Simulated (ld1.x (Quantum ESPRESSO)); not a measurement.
# Selenium: generating and testing a TM potential

Do these settings give a usable potential? It is generated, then checked for transferability, scattering, ghosts and hardness.

Program: ld1.x (Quantum ESPRESSO) 7.5. Reference atom: PBEsol, scalar-relativistic, spherical and spin-unpolarised. All values are calculated.

**1. Starting point**

The settings as typed:

```
element                 : selenium (Se, Z = 34)
type                    : norm-conserving Troullier–Martins (Kleinman–Bylander form)
frozen core             : [Ar] 3d10
valence charge          : 6
reference configuration : 4s2 4p4
partial waves           : 4p (bound): rc 1.75 bohr; 4d channel at 0.5 Ry: rc 1.65 bohr; 4s (bound): rc 1.40 bohr
local potential         : the s channel
core correction         : not asked for
```

The outer shells as boxes (Hund's rule for the drawing; the calculation is spin-unpolarised):

```
[Ar] core
3d [↑↓][↑↓][↑↓][↑↓][↑↓]
4s [↑↓]
4p [↑↓][↑ ][↑ ]
```

An earlier all-electron run gives the scale for the radii.

All-electron outer shells of the reference configuration (PBEsol, scalar-relativistic, ld1.x):

| shell | level (eV) | outermost node (bohr) | outermost maximum (bohr) |
| --- | --- | --- | --- |
| 3p | -152.76 | 0.21 | 0.50 |
| 3d | -53.12 | – | 0.45 |
| 4s | -17.29 | 0.70 | 1.51 |
| 4p | -6.51 | 0.74 | 1.80 |

**2. Generating the potential**

File Se.in:

```
 &input
   title='Se', zed=34., rel=1, dft='PBESOL', iswitch=3,
   config='[Ar] 3d10 4s2 4p4 4d-2',
   nld=3, rlderiv=1.90, eminld=-3.0, emaxld=5.0, deld=0.02
 /
 &inputp
   pseudotype=2, tm=.true., lloc=0,
   nlcc=.false.,
   file_pseudopw='Se.UPF', file_wfcaegen='ae.wfc', file_wfcncgen='nc.wfc', file_beta='beta', file_chi='chi'
 /
3
4P  2  1   4.00   0.00  1.75  1.75  0.0
4D  3  2  -2.00   0.50  1.65  1.65  0.0
4S  1  0   2.00   0.00  1.40  1.40  0.0
 &test
   configts(1)='4s2 4p4'
 /
```

On the command line:

```sh
ld1.x < Se.in > Se.out
```

What the program wrote to Se.out (without the banner and most projector matrices):

```text
     Program LD1 v.7.5
     --------------------------- All-electron run ----------------------------

     Se
     scalar relativistic calculation

     atomic number is 34.00
     dft =PBESOL   lsd =0 sic =0 latt =0  beta=0.20 tr2=1.0E-14
     Exchange-correlation= PBESOL
                           (   1   4  10   8   0   0   0)
     mesh =1211 r(mesh) =  99.34906 a.u. xmin = -7.00 dx = 0.01250
     1 Ry =  13.60569312 eV, c = 137.03599908

     n l     nl                  e(Ry)          e(Ha)          e(eV)
     1 0     1S 1( 2.00)      -918.3905      -459.1953    -12495.3394
     2 0     2S 1( 2.00)      -118.0358       -59.0179     -1605.9587
     2 1     2P 1( 6.00)      -103.8487       -51.9243     -1412.9329
     3 0     3S 1( 2.00)       -15.6618        -7.8309      -213.0903
     3 1     3P 1( 6.00)       -11.2273        -5.6137      -152.7552
     3 2     3D 1(10.00)        -3.9042        -1.9521       -53.1197
     4 0     4S 1( 2.00)        -1.2709        -0.6355       -17.2916
     4 1     4P 1( 4.00)        -0.4785        -0.2392        -6.5101

     final scf error:  7.0E-15 reached in  37 iterations

     Etot =   -4856.606378 Ry,   -2428.303189 Ha,  -66077.495998 eV

     Ekin =    4955.356302 Ry,    2477.678151 Ha,   67421.057163 eV
     Encl =  -11711.959396 Ry,   -5855.979698 Ha, -159349.325415 eV
     Eh   =    2072.227662 Ry,    1036.113831 Ha,   28194.093646 eV
     Exc  =    -172.230946 Ry,     -86.115473 Ha,   -2343.321391 eV

     normalization and overlap integrals

     s(1S/1S) =  1.000000  <r> =   0.0441  <r2> =    0.0026  r(max) =   0.0287
     s(2S/2S) =  1.000000  <r> =   0.1961  <r2> =    0.0453  r(max) =   0.1651
     s(2P/2P) =  1.000000  <r> =   0.1712  <r2> =    0.0359  r(max) =   0.1318
     s(3S/3S) =  1.000000  <r> =   0.5745  <r2> =    0.3801  r(max) =   0.5021
     s(3P/3P) =  1.000000  <r> =   0.5899  <r2> =    0.4084  r(max) =   0.5021
     s(3D/3D) =  1.000000  <r> =   0.6308  <r2> =    0.4982  r(max) =   0.4544
     s(4S/4S) =  1.000000  <r> =   1.7946  <r2> =    3.7050  r(max) =   1.5085
     s(4P/4P) =  1.000000  <r> =   2.2971  <r2> =    6.2421  r(max) =   1.7970

     ------------------------ End of All-electron run ------------------------

     --------------------- Generating NC pseudopotential ---------------------

      Generating local pot.: lloc=0, matching radius rcloc =   1.4000

      Wfc   4P  rcut= 1.731  Using Troullier-Martins method

      Wfc   4D  rcut= 1.646  Using Troullier-Martins method

     ------------------- End of pseudopotential generation -------------------

     [... the all-electron block is printed once more ...]


     Computing logarithmic derivative in   1.90106
     Message from routine run_pseudo:
     Warning: convergence not achieved
     Computing logarithmic derivative in   1.90106
     Computing the partial wave expansion
       no projector for channel:   0
     R is outside the sphere for l=    1 j= 0.00
     R is outside the sphere for l=    2 j= 0.00

     ---------------------- Testing the pseudopotential ----------------------

     Se
     scalar relativistic calculation

     atomic number is 34.00   valence charge is  6.00
     dft =PBESOL   lsd =0 sic =0 latt =0  beta=0.20 tr2=1.0E-14
     mesh =1211 r(mesh) =  99.34906 xmin = -7.00 dx = 0.01250

     n l     nl             e AE (Ry)        e PS (Ry)    De AE-PS (Ry)
     1 0     4S   1( 2.00)       -1.27091       -1.27092        0.00001
     2 1     4P   1( 4.00)       -0.47848       -0.47848        0.00000

     eps = 1.1E-12  iter =201

     Etot =   -4856.606378 Ry,   -2428.303189 Ha,  -66077.495998 eV
     Etotps =   -18.638183 Ry,      -9.319092 Ha,    -253.585403 eV

     Ekin =       6.104251 Ry,       3.052125 Ha,      83.052563 eV
     Encl =     -36.312620 Ry,     -18.156310 Ha,    -494.058358 eV
     Ehrt =      15.320734 Ry,       7.660367 Ha,     208.449210 eV
     Ecxc =      -3.787033 Ry,      -1.893516 Ha,     -51.525209 eV
     Epseu=       0.036484 Ry,       0.018242 Ha,       0.496391 eV

     ---------------------- End of pseudopotential test ----------------------
```

It took 4.2 s on 1 thread of Neoverse-N1, shared host. (Generation and the later configuration tests together.)

All-electron and pseudo partial waves u(r) = r·R(r), from the program's wave files:

```csv
r (bohr),4p AE,4p PS
0.088,0.1863,0.0032
0.175,0.0831,0.0125
0.262,-0.1309,0.0280
0.350,-0.2747,0.0502
0.438,-0.3114,0.0788
0.525,-0.2663,0.1135
0.612,-0.1727,0.1545
0.700,-0.0547,0.2021
0.788,0.0691,0.2553
0.875,0.1870,0.3123
0.962,0.2945,0.3721
1.050,0.3901,0.4334
1.138,0.4714,0.4929
1.225,0.5382,0.5474
1.312,0.5923,0.5954
1.400,0.6350,0.6358
1.487,0.6665,0.6666
1.575,0.6889,0.6889
1.662,0.7029,0.7029
1.750,0.7099,0.7099
1.838,0.7108,0.7108
1.925,0.7066,0.7066
2.012,0.6984,0.6984
2.100,0.6865,0.6865
2.188,0.6719,0.6719
2.275,0.6552,0.6552
```

**3. Testing the new file in other configurations**

File Se.test.in:

```
 &input
   title='Se', zed=34., rel=1, dft='PBESOL', iswitch=2,
   config='[Ar] 3d10 4s2 4p4 4d-2'
 /
 &test
   file_pseudo='Se.UPF', nconf=8,
   configts(1)='4s2 4p4',
   configts(2)='4s2 4p3',
   configts(3)='4s2 4p2',
   configts(4)='4s2 4p1',
   configts(5)='4s0 4p6',
   configts(6)='4s2 4p3.5',
   configts(7)='4s1 4p5',
   configts(8)='4s2 4p4.3'
 /
```

On the command line:

```sh
ld1.x < Se.test.in > Se.test.out
```

Se.test.out, the pseudopotential blocks, each with the warnings that came before it:

```text
     Warning: convergence not achieved
     ---------------------- Testing the pseudopotential ----------------------

     Se
     scalar relativistic calculation

     atomic number is 34.00   valence charge is  6.00
     dft =PBESOL   lsd =0 sic =0 latt =0  beta=0.20 tr2=1.0E-14
     mesh =1211 r(mesh) =  99.34906 xmin = -7.00 dx = 0.01250

     n l     nl             e AE (Ry)        e PS (Ry)    De AE-PS (Ry)
     1 0     4S   1( 2.00)       -1.27091       -1.27092        0.00001
     2 1     4P   1( 4.00)       -0.47848       -0.47848        0.00000

     eps = 6.1E-12  iter =201

     Etot =   -4856.606378 Ry,   -2428.303189 Ha,  -66077.495998 eV
     Etotps =   -18.638183 Ry,      -9.319092 Ha,    -253.585403 eV

     Ekin =       6.104251 Ry,       3.052125 Ha,      83.052563 eV
     Encl =     -36.312620 Ry,     -18.156310 Ha,    -494.058358 eV
     Ehrt =      15.320734 Ry,       7.660367 Ha,     208.449210 eV
     Ecxc =      -3.787033 Ry,      -1.893516 Ha,     -51.525209 eV
     Epseu=       0.036484 Ry,       0.018242 Ha,       0.496391 eV

     ---------------------- End of pseudopotential test ----------------------

     Warning: convergence not achieved
     ---------------------- Testing the pseudopotential ----------------------

     Se
     [...]
     n l     nl             e AE (Ry)        e PS (Ry)    De AE-PS (Ry)
     1 0     4S   1( 2.00)       -1.97535       -1.97571        0.00036
     2 1     4P   1( 3.00)       -1.13318       -1.13367        0.00049

     eps = 1.4E-12  iter =201

     Etot =   -4855.808946 Ry,   -2427.904473 Ha,  -66066.646386 eV
     Etotps =   -17.840413 Ry,      -8.920207 Ha,    -242.731190 eV
     dEtot_ae =       0.797432 Ry
     dEtot_ps =       0.797770 Ry,   Delta E=      -0.000338 Ry

     [...]
     ---------------------- End of pseudopotential test ----------------------

     Warning: convergence not achieved
     ---------------------- Testing the pseudopotential ----------------------

     Se
     [...]
     n l     nl             e AE (Ry)        e PS (Ry)    De AE-PS (Ry)
     1 0     4S   1( 2.00)       -2.76859       -2.76934        0.00076
     2 1     4P   1( 2.00)       -1.87353       -1.87473        0.00121

     eps = 4.9E-12  iter =201

     Etot =   -4854.311980 Ry,   -2427.155990 Ha,  -66046.279128 eV
     Etotps =   -16.342367 Ry,      -8.171184 Ha,    -222.349235 eV
     dEtot_ae =       2.294398 Ry
     dEtot_ps =       2.295816 Ry,   Delta E=      -0.001418 Ry

     [...]
     ---------------------- End of pseudopotential test ----------------------

     Warning: convergence not achieved
     ---------------------- Testing the pseudopotential ----------------------

     Se
     [...]
     n l     nl             e AE (Ry)        e PS (Ry)    De AE-PS (Ry)
     1 0     4S   1( 2.00)       -3.62854       -3.62883        0.00029
     2 1     4P   1( 1.00)       -2.67908       -2.68038        0.00130

     eps = 1.8E-12  iter =201

     Etot =   -4852.040763 Ry,   -2426.020381 Ha,  -66015.377641 eV
     Etotps =   -14.069419 Ry,      -7.034709 Ha,    -191.424196 eV
     dEtot_ae =       4.565615 Ry
     dEtot_ps =       4.568764 Ry,   Delta E=      -0.003149 Ry

     [...]
     ---------------------- End of pseudopotential test ----------------------

     ---------------------- Testing the pseudopotential ----------------------

     Se
     [...]
     n l     nl             e AE (Ry)        e PS (Ry)    De AE-PS (Ry)
     1 0     4S   1( 0.00)       -1.38847       -1.38770       -0.00077
     2 1     4P   1( 6.00)       -0.56610       -0.56583       -0.00026

     eps = 5.6E-16  iter = 10

     Etot =   -4854.990904 Ry,   -2427.495452 Ha,  -66055.516356 eV
     Etotps =   -17.023159 Ry,      -8.511580 Ha,    -231.611881 eV
     dEtot_ae =       1.615474 Ry
     dEtot_ps =       1.615024 Ry,   Delta E=       0.000450 Ry

     [...]
     ---------------------- End of pseudopotential test ----------------------

     Warning: convergence not achieved
     ---------------------- Testing the pseudopotential ----------------------

     Se
     [...]
     n l     nl             e AE (Ry)        e PS (Ry)    De AE-PS (Ry)
     1 0     4S   1( 2.00)       -1.61014       -1.61029        0.00015
     2 1     4P   1( 3.50)       -0.79343       -0.79362        0.00019

     eps = 2.4E-12  iter =201

     Etot =   -4856.289578 Ry,   -2428.144789 Ha,  -66073.185709 eV
     Etotps =   -18.321287 Ry,      -9.160644 Ha,    -249.273814 eV
     dEtot_ae =       0.316800 Ry
     dEtot_ps =       0.316896 Ry,   Delta E=      -0.000096 Ry

     [...]
     ---------------------- End of pseudopotential test ----------------------

     Warning: convergence not achieved
     ---------------------- Testing the pseudopotential ----------------------

     Se
     [...]
     n l     nl             e AE (Ry)        e PS (Ry)    De AE-PS (Ry)
     1 0     4S   1( 1.00)       -1.33172       -1.33132       -0.00040
     2 1     4P   1( 5.00)       -0.52374       -0.52363       -0.00010

     eps = 6.8E-12  iter =201

     Etot =   -4855.806121 Ry,   -2427.903061 Ha,  -66066.607952 eV
     Etotps =   -17.838021 Ry,      -8.919011 Ha,    -242.698642 eV
     dEtot_ae =       0.800257 Ry
     dEtot_ps =       0.800162 Ry,   Delta E=       0.000094 Ry

     [...]
     ---------------------- End of pseudopotential test ----------------------

     Warning: convergence not achieved
     ---------------------- Testing the pseudopotential ----------------------

     Se
     [...]
     n l     nl             e AE (Ry)        e PS (Ry)    De AE-PS (Ry)
     1 0     4S   1( 2.00)       -1.08238       -1.08234       -0.00004
     2 1     4P   1( 4.30)       -0.30363       -0.30357       -0.00006

     eps = 3.4E-12  iter =201

     Etot =   -4856.723386 Ry,   -2428.361693 Ha,  -66079.087967 eV
     Etotps =   -18.755199 Ry,      -9.377600 Ha,    -255.177484 eV
     dEtot_ae =      -0.117008 Ry
     dEtot_ps =      -0.117016 Ry,   Delta E=       0.000008 Ry

     [...]
     ---------------------- End of pseudopotential test ----------------------
```

Excitation and ionisation energies from 4s2 4p4, with the error of the potential. A star marks tests that logged a warning.

```csv
valence configuration,charge,ΔE all-electron (eV),error AE − PS (meV)
4s2 4p3 *,+1,10.850,-4.6
4s2 4p2 *,+2,31.217,-19
4s2 4p1 *,+3,62.118,-43
4s0 4p6,0,21.980,+6.1
4s2 4p3.5 *,+0.5,4.310,-1.3
4s1 4p5 *,0,10.888,+1.3
4s2 4p4.3 *,-0.3,-1.592,+0.1
```

**4. Does it scatter like the atom?**

Taken from the files of the generation run. The phase is arctan(r·u′/u) with u = r·R, unwrapped, with energies in Ry. A pole is an energy at which the radial function vanishes at the test radius. The pseudo phase is shifted by a multiple of π to meet the all-electron one at the reference energy. Levels narrower than the energy grid can be missing from the poles. The last column is the largest difference on the grid between −1 and +1 Ry.

| channel | radius (bohr) | reference (Ry) | poles AE | poles PS | window around the reference with phases within 0.05 rad (Ry) | largest difference near zero (rad) |
| --- | --- | --- | --- | --- | --- | --- |
| s | 1.90 | -1.27 | 1.46 | 1.38 | below 4.6 | 0.005 |
| p | 1.90 | -0.48 | 3.17 | 3.27 | the whole range | 0.002 |
| d | 1.90 | 0.50 | none | none | the whole range | 0.003 |

Phases (rad) along the scan:

```csv
E (Ry),s AE,s PS,d AE,d PS
-3.00,0.977,0.974,1.320,1.294
-2.52,0.774,0.770,1.290,1.274
-2.04,0.361,0.358,1.260,1.249
-1.56,-0.348,-0.348,1.225,1.218
-1.08,-0.922,-0.923,1.183,1.178
-0.60,-1.209,-1.210,1.126,1.124
-0.12,-1.360,-1.362,1.046,1.046
0.36,-1.451,-1.454,0.925,0.925
0.84,-1.513,-1.517,0.723,0.723
1.32,-1.559,-1.565,0.364,0.360
1.80,-1.597,-1.604,-0.193,-0.204
2.28,-1.629,-1.639,-0.719,-0.731
2.76,-1.658,-1.672,-1.040,-1.047
3.24,-1.686,-1.705,-1.223,-1.225
3.72,-1.715,-1.740,-1.336,-1.334
4.20,-1.746,-1.782,-1.412,-1.407
4.68,-1.780,-1.833,-1.467,-1.460
```

**5. Plane-wave convergence, by spherical Bessel functions**

This step uses the generator's waves and projectors in a separate script. Basis: spherical Bessel functions vanishing at 20 bohr, q² up to the cutoff; potential fixed at the reference.

All-electron valence levels (Ry): 4p -0.4785, 4s -1.2709. The lowest levels of each channel (Ry) by cutoff; the last column sums, over occupied levels, occupation times the distance from the level at 400 Ry. A positive value at high cutoff is not a bound level.

| cutoff (Ry) | p #1 | d #1 | s #1 | f #1 | Σ f·Δε (mRy) |
| --- | --- | --- | --- | --- | --- |
| 8 | -0.4527 | 0.0672 | -1.1294 | 0.1161 | 386.2 |
| 15 | -0.4681 | 0.0671 | -1.2460 | 0.1161 | 91.4 |
| 25 | -0.4778 | 0.0667 | -1.2614 | 0.1161 | 21.5 |
| 35 | -0.4782 | -3.9717 | -1.2652 | 0.1161 | 12.5 |
| 40 | -0.4782 | -9.2249 | -1.2680 | 0.1161 | 6.8 |
| 50 | -0.4784 | -14.3536 | -1.2703 | 0.1161 | 1.5 |
| 55 | -0.4784 | -15.1399 | -1.2705 | 0.1161 | 0.9 |
| 70 | -0.4785 | -15.6534 | -1.2706 | 0.1161 | 0.6 |
| 400 | -0.4785 | -15.6892 | -1.2709 | 0.1161 | 0.0 |

The sum stays within 10 mRy from 40 Ry and within 1 mRy from 55 Ry. The sum leaves out empty levels, which can need more. Ghost test: ghost state, bound below the all-electron valence or empty levels of the same l: d at -213.5 eV.

**6. Results**

```
                                                quantity                                                 value
               cutoffs for 10 and 1 mRy, occupied levels                                       40 Ry and 55 Ry
                                            bound ghosts                                       d at -213.46 eV
                            largest test error (AE − PS)  -43 meV, for 4s2 4p1 (one of 7 tests with a warning)
largest phase difference near zero energy, channels read                                             0.005 rad
```

What this shows: It has a bound ghost (d), a state that the atom doesn't have, and that rules the file out. By total energies transferability is fair: the largest error is 43 meV on 62.1 eV, for 4s2 4p1. That test lies far up in energy; among those under 40 eV, nearer to bonding, the largest error is 19 meV. It counts as of middling hardness, with 40 Ry needed at the looser tolerance. The slowest occupied level is 4s: taken alone it needs 50 Ry to come within 1 mRy, against 25 Ry for 4p. Near zero energy the phases of the channels with partial waves agree within 0.005 rad.
